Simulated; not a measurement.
# 1T monolayer ZrSe2, cell of 3 atoms

Aim: the perfect cell at several levels of theory (PBEsol, HSE06 and r²SCAN), as the reference that defects and stacks are counted from.

All numbers are computed with an electronic-structure code (PAW, plane waves).

## (1) Starting point

3 atoms (1 Zr, 2 Se); a = 3.739 Å, b = 3.739 Å, c = 18.000 Å, α = 90.00°, β = 90.00°, γ = 120.00°.

Steps to follow: (2) PBEsol single point at a 9×9×1 mesh, on 7 threads of Arm Neoverse-V2; (3) HSE06 single point at a 9×9×1 mesh, on 7 threads of Arm Neoverse-V2; (4) r²SCAN single point at a 9×9×1 mesh, on 7 threads of Arm Neoverse-V2.

Coordinates:

```
Zr Se
1.0
     3.73905    0.00000    0.00000
    -1.86953    3.23812    0.00000
     0.00000    0.00000   18.00000
Zr Se
1 2
Direct
  0.00000 0.00000 0.50000
  0.33333 0.66667 0.58769
  0.66667 0.33333 0.41231
```

## (2) Single point with PBEsol

File in.yaml:

```yaml
crystal:
  lattice:
    - [3.739054, 0.000000, 0.000000]
    - [-1.869527, 3.238116, 0.000000]
    - [0.000000, 0.000000, 18.000000]
  atoms:
    - { symbol: Zr, position: [0.000000, 0.000000, 0.500000] }
    - { symbol: Se, position: [0.333333, 0.666667, 0.587692] }
    - { symbol: Se, position: [0.666667, 0.333333, 0.412308] }
kpoints:
  mp_grid: { grid: [9, 9, 1] }
  band_path: { path: [VBM, CBM], npoints: 2 }
hamiltonian:
  xc: pbesol
scf:
  occupations: { method: fermi_dirac, width: 0.01 }
output:
  forces: true
  eigenvalues: true
  stress: true
  populations: true
```

Launch:

```bash
dft run in.yaml --threads 7 --pin off --max-ram 13300MiB --runs-dir r --events-out ev --progress --plain
```

## (3) HSE06 single point

in.yaml: that of step 2 with these lines changed.

```diff
@@ -13,3 +13,3 @@
 hamiltonian:
-  xc: pbesol
+  xc: hse06
 scf:
@@ -19,3 +19,2 @@
   eigenvalues: true
-  stress: true
   populations: true
```

## (4) r²SCAN single point

in.yaml: that of step 3 with these lines changed.

```diff
@@ -13,3 +13,3 @@
 hamiltonian:
-  xc: hse06
+  xc: r2scan
 scf:
```

Before running it: what results should come out? Wanted: for each run, top filled to lowest empty; gap over the zone; energy; pressure.

The runs gave:

| level | time | top filled to lowest empty (eV) | gap over the zone (eV) | energy (eV/atom) | pressure (GPa) |
| --- | --- | --- | --- | --- | --- |
| PBEsol | 1.6 s (7 CPU threads) | 0.36 | 0.33 | -4993.6706 | 0.00 |
| HSE06 | 4.3 min (7 CPU threads) | 1.05 | 1.03 | -5043.8847 | - |
| r²SCAN | 3.1 s (7 CPU threads) | 0.72 | 0.69 | -5051.9761 | - |

At the same k points, PBEsol gives a spacing 0.70 eV smaller and r²SCAN gives a spacing 0.33 eV smaller than the 1.05 eV of HSE06. Spin–orbit coupling is left out, which matters for the band edges of the heavier elements here.
